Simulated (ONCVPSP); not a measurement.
**Potassium: generating and testing an ONCV potential**

Task: generate the file, and judge it by its errors in other configurations, its logarithmic derivatives, its ghosts and its cutoff.

Program: ONCVPSP 4.0.1. Reference atom: PBEsol, scalar-relativistic, spherical and spin-unpolarised. All values are calculated.

## (1) The design

The settings as typed:

* element: potassium (K, Z = 19)
* type: optimised norm-conserving Vanderbilt (ONCV)
* frozen core: [Ne]
* valence charge: 9
* reference configuration: 3s2 3p6 4s0.5 (charge +0.5)
* partial waves: 3s+4s: rc 1.70 bohr, ncon 5, nbas 10, qcut 9.3 1/bohr, 2 projectors; 3p: rc 1.90 bohr, ncon 4, nbas 8, qcut 8.3 1/bohr, 2 projectors, debl 2.2 Ha; d scattering state at 0.3 Ha: rc 1.70 bohr, ncon 5, nbas 8, qcut 4.8 1/bohr, local
* local potential: the d channel
* core correction: polynomial model core, fcfact 0.75

The nodes and maxima of the atom's own shells, from an earlier all-electron run, set the scale for the radii.

All-electron outer shells of the reference configuration (PBEsol, scalar-relativistic, ld1.x):

```
shell  level (eV)  outermost node (bohr)  outermost maximum (bohr)
   3s      -38.08                   0.48                      1.07
   3p      -21.59                   0.45                      1.15
   4s       -4.20                   1.58                      3.88
   4p       -2.34                   1.85                      5.17
   3d       -1.48                      –                      2.38
```

## (2) The generation run

Input file K.dat:

```
# ATOM AND REFERENCE CONFIGURATION
# atsym  z   nc   nv     iexc    psfile
  K 19.00    3    3  -116133      upf
#
#   n    l    f
    1    0    2.00
    2    0    2.00
    2    1    6.00
    3    0    2.00
    3    1    6.00
    4    0    0.50
#
# PSEUDOPOTENTIAL AND OPTIMIZATION
# lmax
    2
#
#   l,   rc,      ep,       ncon, nbas, qcut
    0    1.70    0.00    5   10    9.30
    1    1.90    0.00    4    8    8.30
    2    1.70    0.30    5    8    4.80
#
# LOCAL POTENTIAL
# lloc, lpopt,  rc(5),   dvloc0
    2    5    1.70    0.00
#
# VANDERBILT-KLEINMAN-BYLANDER PROJECTORs
# l, nproj, debl
    0    2    3.60
    1    2    2.20
    2    0    0.50
#
# MODEL CORE CHARGE
# icmod, fcfact, rcfact
    1    0.75    0.00
#
# LOG DERIVATIVE ANALYSIS
# epsh1, epsh2, depsh
   -3.00    5.00    0.02
#
# OUTPUT GRID
# rlmax, drl
    6.00    0.01
#
# TEST CONFIGURATIONS
# ncnf
    4
# nvcnf
#   n    l    f
    3
    3    0    2.00
    3    1    6.00
    4    0    1.00
#
    3
    3    0    2.00
    3    1    6.00
    4    0    0.00
#
    4
    3    0    2.00
    3    1    6.00
    4    0    0.00
    4    1    1.00
#
    4
    3    0    2.00
    3    1    6.00
    4    0    0.00
    3    2    1.00
#
```

Started as:

```console
$ oncvpsp.x < K.dat > K.out
```

The output, K.out (without the consistency checks and plot data):

```text
ONCVPSP  (Optimized Norm-Conservinng Vanderbilt PSeudopotential)
scalar-relativistic version 4.0.1

#   n    l    f        energy (Ha)
    1    0    2.00    -1.2935943E+02
    2    0    2.00    -1.3071424E+01
    2    1    6.00    -1.0390180E+01
    3    0    2.00    -1.3993332E+00
    3    1    6.00    -7.9362445E-01
    4    0    0.50    -1.5429955E-01

Reference configufation results
  iterations    25
  all-electron total energy (Ha)   -6.01225063D+02

Begin loop to  construct optimized pseudo wave functions
and semi-local pseudopoentials for all angular momenta

Calculating optimized projector #   1

 for l=   0

    Fraction of norm inside rc  0.829564
    Optimizing pswf for qcut=   9.31 a_B^-1,  ecut=  43.36 Ha
    Residual kinetic energy error=  2.70D-08 Ha

    Energy error per electron        Cutoff
         Ha          eV             Ha
         0.01000     0.27211       18.45
         0.00100     0.02721       24.80
         0.00010     0.00272       30.24
         0.00001     0.00027       34.59

Calculating optimized projector #   2

 for l=   0

    Fraction of norm inside rc  0.030182
    Optimizing pswf for qcut=   9.31 a_B^-1,  ecut=  43.36 Ha
    Residual kinetic energy error=  2.98D-09 Ha

    Energy error per electron        Cutoff
         Ha          eV             Ha
         0.01000     0.27211       10.08
         0.00100     0.02721       18.63
         0.00010     0.00272       25.12
         0.00001     0.00027       30.69

   Wellstate for l =  1  n =  5
     eigenvalue =   1.4064
     asymptotic potential =   1.9064
     half-point radius =  3.9774

Calculating optimized projector #   1

 for l=   1

    Fraction of norm inside rc  0.810753
    Optimizing pswf for qcut=   8.29 a_B^-1,  ecut=  34.36 Ha
    Residual kinetic energy error=  3.21D-09 Ha

    Energy error per electron        Cutoff
         Ha          eV             Ha
         0.01000     0.27211        9.05
         0.00100     0.02721       12.53
         0.00010     0.00272       15.52
         0.00001     0.00027       18.03

Calculating optimized projector #   2

 for l=   1

    Fraction of norm inside rc  0.109101
    Optimizing pswf for qcut=   8.29 a_B^-1,  ecut=  34.36 Ha
    Residual kinetic energy error=  1.59D-08 Ha

    Energy error per electron        Cutoff
         Ha          eV             Ha
         0.01000     0.27211        8.75
         0.00100     0.02721       12.02
         0.00010     0.00272       14.60
         0.00001     0.00027       17.65

WARNING wellstate: moderately localized bound state found for n= 3 l=  2
WARNING scattering state with energy  0.05000000
WARNING will be used for the first projector

   Wellstate for l =  2  n =  3
     eigenvalue =   0.0500
     asymptotic potential =   0.5500
     half-point radius =  3.5716

Calculating optimized projector #   1

 for l=   2

    Fraction of norm inside rc  0.445251
    Optimizing pswf for qcut=   4.79 a_B^-1,  ecut=  11.48 Ha
    Residual kinetic energy error=  7.64D-02 Ha

    Energy error per electron        Cutoff
         Ha          eV             Ha
         0.01000     0.27211       33.89
         0.00100     0.02721       69.72
         0.00010     0.00272       80.01
         0.00001     0.00027       88.37

Construct Vanderbilt / Kleinmman-Bylander projectors

B matrix Hermiticity error, ll=   0
   1   2    4.8230E-05

  Orthonormal projector coefficients  7.2650E+00 -4.4497E+00

B matrix Hermiticity error, ll=   1
   1   2   -1.2788E-04

  Orthonormal projector coefficients -5.7806E+00  4.9823E+00

Model core correction analysis
  based on d2Exc/dn_idn_j

d2excae - all-electron derivatives

   -3.606209D-02   -3.084056D-02   -1.218876D-03
   -3.108364D-02   -2.746654D-02   -9.008436D-04
   -1.394821D-03   -1.118294D-03   -7.031764D-05

d2excps - pseudofunction derivatives with no core correction

   -3.877010D-02   -3.312356D-02   -1.398187D-03
   -3.336672D-02   -2.930651D-02   -1.066662D-03
   -1.574180D-03   -1.284142D-03   -8.192455D-05

rms 2nd derivative error    1.537055E-03

Polynomial model core charge

d2excps - pseudofunction derivatives with core correction

   -3.705653D-02   -3.146022D-02   -1.264495D-03
   -3.170332D-02   -2.762184D-02   -9.373496D-04
   -1.440440D-03   -1.154782D-03   -7.234378D-05

rms 2nd derivative error    4.457021E-04

Pseudoatom total energy  -28.290182

Diagnostic tests using Vanderbilt-Kleinman-Bylander pseudopotentials
  1 or more projectors used as specified by nproj input data

   l    rcore       rmatch      e in        delta e   norm test  slope test

   0   1.7048128   1.7565746  -1.3993332  -0.0000028   1.0000746   1.0000793
   0   1.7048128   1.7565746  -0.1542996   0.0000011   1.0000281   1.0000271

   1   1.9100218   1.9680142  -0.7936245  -0.0000027   1.0001050   1.0001121
   1   1.9100218   1.9680142   1.4063755   0.0000210   0.9999466   0.9999466

   2   1.7048128   1.7565746   0.0500000   0.0000012   1.0000008   1.0000008

 Testing for bound ghosts
   n   l    E NL Schr. Eq   E Basis Diag.   E Cutoff

       0                       -5.869495    154.12  WARNING - GHOST(-)
   1   0       -1.399336       -1.399278    154.12
   2   0       -0.154298        0.000022    154.12

   2   1       -0.793627       -0.793304     83.05

 Testing for highly-localized positive-energy ghosts
       l    <radius>/rc     E Basis Diag.   E Cutoff

       1        0.696089        3.155292     83.05  WARNING - GHOST(+)

Test configuration 0

   n   l     f        eae           eps        diff
   1   0  2.0000 -129.35943012
   2   0  2.0000  -13.07142395
   2   1  6.0000  -10.39018018
   3   0  2.0000   -1.39933317   -1.39933596   -2.79D-06
   3   1  6.0000   -0.79362445   -0.79362719   -2.74D-06
   4   0  0.5000   -0.15429955   -0.15429845    1.10D-06

    Total energies and differences
      AE_ref= -6.01225063D+02  AE_tst= -6.01225063D+02  dif=  0.00D+00
      PS_ref= -2.82901815D+01  PS_tst= -2.82901815D+01  dif= -6.75D-14
      PSP excitation error=  6.75D-14

Test configuration 1

   n   l     f        eae           eps        diff
   1   0  2.0000 -129.25527904
   2   0  2.0000  -12.96745370
   2   1  6.0000  -10.28620503
   3   0  2.0000   -1.29603918   -1.29605117   -1.20D-05
   3   1  6.0000   -0.69078327   -0.69078931   -6.04D-06
   4   0  1.0000   -0.08457350   -0.08457294    5.62D-07

    Total energies and differences
      AE_ref= -6.01225063D+02  AE_tst= -6.01284626D+02  dif= -5.96D-02
      PS_ref= -2.82901815D+01  PS_tst= -2.83497455D+01  dif= -5.96D-02
      PSP excitation error=  9.75D-07

Test configuration 2

   n   l     f        eae           eps        diff
   1   0  2.0000 -129.48051461
   2   0  2.0000  -13.19228426
   2   1  6.0000  -10.51103545
   3   0  2.0000   -1.51914724   -1.51913271    1.45D-05
   3   1  6.0000   -0.91246695   -0.91246105    5.90D-06

    Total energies and differences
      AE_ref= -6.01225063D+02  AE_tst= -6.01129646D+02  dif=  9.54D-02
      PS_ref= -2.82901815D+01  PS_tst= -2.81947639D+01  dif=  9.54D-02
      PSP excitation error= -7.69D-07

Test configuration 3

   n   l     f        eae           eps        diff
   1   0  2.0000 -129.31072195
   2   0  2.0000  -13.02299260
   2   1  6.0000  -10.34168397
   3   0  2.0000   -1.35123324   -1.35116082    7.24D-05
   3   1  6.0000   -0.74512200   -0.74505158    7.04D-05
   4   1  1.0000   -0.05021149   -0.05021735   -5.86D-06

    Total energies and differences
      AE_ref= -6.01225063D+02  AE_tst= -6.01228854D+02  dif= -3.79D-03
      PS_ref= -2.82901815D+01  PS_tst= -2.82940021D+01  dif= -3.82D-03
      PSP excitation error=  2.88D-05

Test configuration 4

   n   l     f        eae           eps        diff
   1   0  2.0000 -129.31756870
   2   0  2.0000  -13.02613765
   2   1  6.0000  -10.34521473
   3   0  2.0000   -1.35350964   -1.35366925   -1.60D-04
   3   1  6.0000   -0.74839362   -0.74852032   -1.27D-04
   3   2  1.0000   -0.02304557   -0.02305184   -6.27D-06

    Total energies and differences
      AE_ref= -6.01225063D+02  AE_tst= -6.01196104D+02  dif=  2.90D-02
      PS_ref= -2.82901815D+01  PS_tst= -2.82611838D+01  dif=  2.90D-02
      PSP excitation error= -3.89D-05
```

Run time: 4.6 s. Hardware: 1 thread, shared host.

The projector energies used in the d channel were 0.050 Ha; the program set a typed value aside.

All-electron and pseudo partial waves u(r) = r·R(r), from the program's wave files:

| r (bohr) | 3p AE | 3p PS | 3s AE | 3s PS |
| --- | --- | --- | --- | --- |
| 0.095 | -0.2588 | 0.0174 | 0.0692 | 0.0175 |
| 0.190 | -0.4311 | 0.0679 | -0.3911 | 0.0529 |
| 0.285 | -0.3722 | 0.1469 | -0.4914 | 0.1189 |
| 0.380 | -0.1786 | 0.2473 | -0.3139 | 0.2198 |
| 0.475 | 0.0606 | 0.3602 | -0.0207 | 0.3506 |
| 0.570 | 0.2920 | 0.4764 | 0.2820 | 0.4984 |
| 0.665 | 0.4901 | 0.5872 | 0.5414 | 0.6464 |
| 0.760 | 0.6461 | 0.6852 | 0.7387 | 0.7778 |
| 0.855 | 0.7595 | 0.7652 | 0.8725 | 0.8800 |
| 0.950 | 0.8338 | 0.8241 | 0.9496 | 0.9464 |
| 1.045 | 0.8750 | 0.8610 | 0.9804 | 0.9761 |
| 1.140 | 0.8896 | 0.8769 | 0.9758 | 0.9733 |
| 1.235 | 0.8837 | 0.8744 | 0.9457 | 0.9448 |
| 1.330 | 0.8624 | 0.8565 | 0.8982 | 0.8981 |
| 1.425 | 0.8302 | 0.8270 | 0.8400 | 0.8400 |
| 1.520 | 0.7906 | 0.7891 | 0.7760 | 0.7760 |
| 1.615 | 0.7463 | 0.7458 | 0.7098 | 0.7098 |
| 1.710 | 0.6996 | 0.6994 | 0.6440 | 0.6440 |
| 1.805 | 0.6519 | 0.6518 | 0.5805 | 0.5804 |
| 1.900 | 0.6045 | 0.6044 | 0.5202 | 0.5202 |
| 1.995 | 0.5581 | 0.5581 | 0.4640 | 0.4640 |
| 2.090 | 0.5135 | 0.5135 | 0.4122 | 0.4122 |
| 2.185 | 0.4711 | 0.4710 | 0.3649 | 0.3649 |
| 2.280 | 0.4310 | 0.4309 | 0.3221 | 0.3221 |
| 2.375 | 0.3934 | 0.3934 | 0.2835 | 0.2835 |
| 2.470 | 0.3584 | 0.3584 | 0.2490 | 0.2490 |

Densities times 4π (e/bohr³); a dash where the program caps the true core:

| r (bohr) | pseudo valence | true core | model core |
| --- | --- | --- | --- |
| 0.095 | 0.2704 | – | 114.3 |
| 0.285 | 1.948 | – | 92.22 |
| 0.475 | 4.56 | 50.87 | 40.22 |
| 0.665 | 6.601 | 7.731 | 7.729 |
| 0.855 | 6.957 | 1.109 | 1.109 |
| 1.045 | 5.838 | 0.1566 | 0.1566 |
| 1.235 | 4.186 | 0.02219 | 0.02219 |
| 1.425 | 2.717 | 0.003173 | 0.003173 |
| 1.615 | 1.666 | 0.0004621 | 0.0004621 |
| 1.805 | 0.9911 | 6.772e-05 | 6.772e-05 |
| 1.995 | 0.5823 | 1.007e-05 | 1.007e-05 |
| 2.185 | 0.3418 | 1.503e-06 | 1.503e-06 |
| 2.375 | 0.2024 | 2e-07 | 2e-07 |

## (3) Transferability, from the output's test configurations

Excitation and ionisation energies from 3s2 3p6 4s0.5, with the error of the potential.

| valence configuration | charge | ΔE all-electron (eV) | error AE − PS (meV) |
| --- | --- | --- | --- |
| 3s2 3p6 4s1 | 0 | -1.621 | 0.0 |
| 3s2 3p6 4s0 | +1 | 2.596 | 0.0 |
| 3s2 3p6 4s0 4p1 | 0 | -0.103 | +0.8 |
| 3s2 3p6 3d1 4s0 | 0 | 0.788 | -1.1 |

## (4) Does it scatter like the atom?

Taken from the files of the generation run. The phase is arctan(r·R′/R) of the radial function R, unwrapped, with energies in Ha. A pole is an energy at which the radial function vanishes at the test radius. The pseudo phase is shifted by a multiple of π to meet the all-electron one at the reference energy. Levels narrower than the energy grid can be missing from the poles. The last column is the largest difference on the grid between −0.5 and +0.5 Ha.

```tsv
channel	radius (bohr)	reference (Ha)	poles AE	poles PS	window around the reference with phases within 0.05 rad (Ha)	largest difference near zero (rad)
s	1.73	-0.15	-0.60	-0.60	below 2.3	0.000
p	1.93	-0.79	-0.22	-0.22, 3.22	below 2.5	0.001
d	1.73	0.05	1.20	1.34	below 1.5	0.013
```

Phases (rad) along the scan:

| E (Ha) | d AE | d PS | s AE | s PS |
| --- | --- | --- | --- | --- |
| -2.98 | 1.250 | 1.256 | 1.013 | 1.016 |
| -2.54 | 1.212 | 1.219 | 0.757 | 0.759 |
| -2.10 | 1.157 | 1.167 | 0.043 | 0.045 |
| -1.66 | 1.074 | 1.087 | -0.948 | -0.948 |
| -1.22 | 0.928 | 0.945 | -1.351 | -1.351 |
| -0.78 | 0.617 | 0.640 | -1.525 | -1.524 |
| -0.34 | -0.119 | -0.105 | -1.630 | -1.630 |
| 0.10 | -0.944 | -0.944 | -1.714 | -1.714 |
| 0.54 | -1.320 | -1.311 | -1.798 | -1.798 |
| 0.98 | -1.505 | -1.483 | -1.903 | -1.902 |
| 1.42 | -1.630 | -1.588 | -2.062 | -2.059 |
| 1.86 | -1.747 | -1.669 | -2.362 | -2.348 |
| 2.30 | -1.896 | -1.746 | -2.985 | -2.939 |
| 2.74 | -2.167 | -1.833 | -3.740 | -3.689 |
| 3.18 | -2.841 | -1.950 | -4.148 | -4.114 |
| 3.62 | -3.802 | -2.139 | -4.343 | -4.319 |
| 4.06 | -4.232 | -2.505 | -4.451 | -4.433 |
| 4.50 | -4.412 | -3.185 | -4.521 | -4.505 |
| 4.94 | -4.509 | -3.834 | -4.570 | -4.556 |

## (5) Convergence and ghost test

From the same output: the cutoffs (Ha) at which the residual kinetic energy of the hardest occupied pseudo-wave falls to 1 and 0.1 mHa per electron are 25 Ha and 30 Ha.

The program's own ghost test: GHOST(-) flagged for s at -159.7 eV; GHOST(+) flagged for p at 85.9 eV.

Cutoff (Ha) at which the first wave of each channel reaches a given error (Ha per electron):

| error | s | p | d |
| --- | --- | --- | --- |
| 1.0e-02 | 18.4 | 9.0 | 33.9 |
| 3.2e-03 | 21.7 | 10.8 | 61.6 |
| 1.0e-03 | 24.8 | 12.5 | 69.7 |
| 3.2e-04 | 27.7 | 14.0 | 75.6 |
| 1.0e-04 | 30.2 | 15.5 | 80.0 |
| 3.2e-05 | 32.5 | 16.8 | 84.0 |
| 1.0e-05 | 34.6 | 18.0 | 88.4 |

## (6) What came out

| quantity | value |
| --- | --- |
| cutoffs for 1 and 0.1 mHa per electron, occupied waves | 25 Ha and 30 Ha |
| bound ghosts | s at -159.72 eV |
| GHOST(+) flags | p at 86 eV |
| largest test error (AE − PS) | -1.1 meV, for 3s2 3p6 3d1 4s0 |
| largest phase difference near zero energy, channels read | 0.013 rad |
| rms error of d²Exc/dn², without and with the model core | 1.54 and 0.45 mHa |
| projector energies reset by the program | d: 0.050 Ha |

What this shows: It has a bound ghost (s), a state that the atom doesn't have, and that rules the file out. By total energies transferability is very good: the largest error is 1.1 meV on 0.8 eV, for 3s2 3p6 3d1 4s0. Atomic tests can pass in spite of a ghost, since they solve only for the levels asked. By its cutoff, 25 Ha for the looser tolerance, it is of middling hardness. At the looser tolerance the 3s wave is the slowest; 4s needs 19 Ha. That counts occupied waves only; other projectors can need more. Near zero energy the phases of the channels with partial waves agree within 0.013 rad. The program also flags highly localised states, GHOST(+) (p). All of this concerns the isolated atom, not yet a solid.
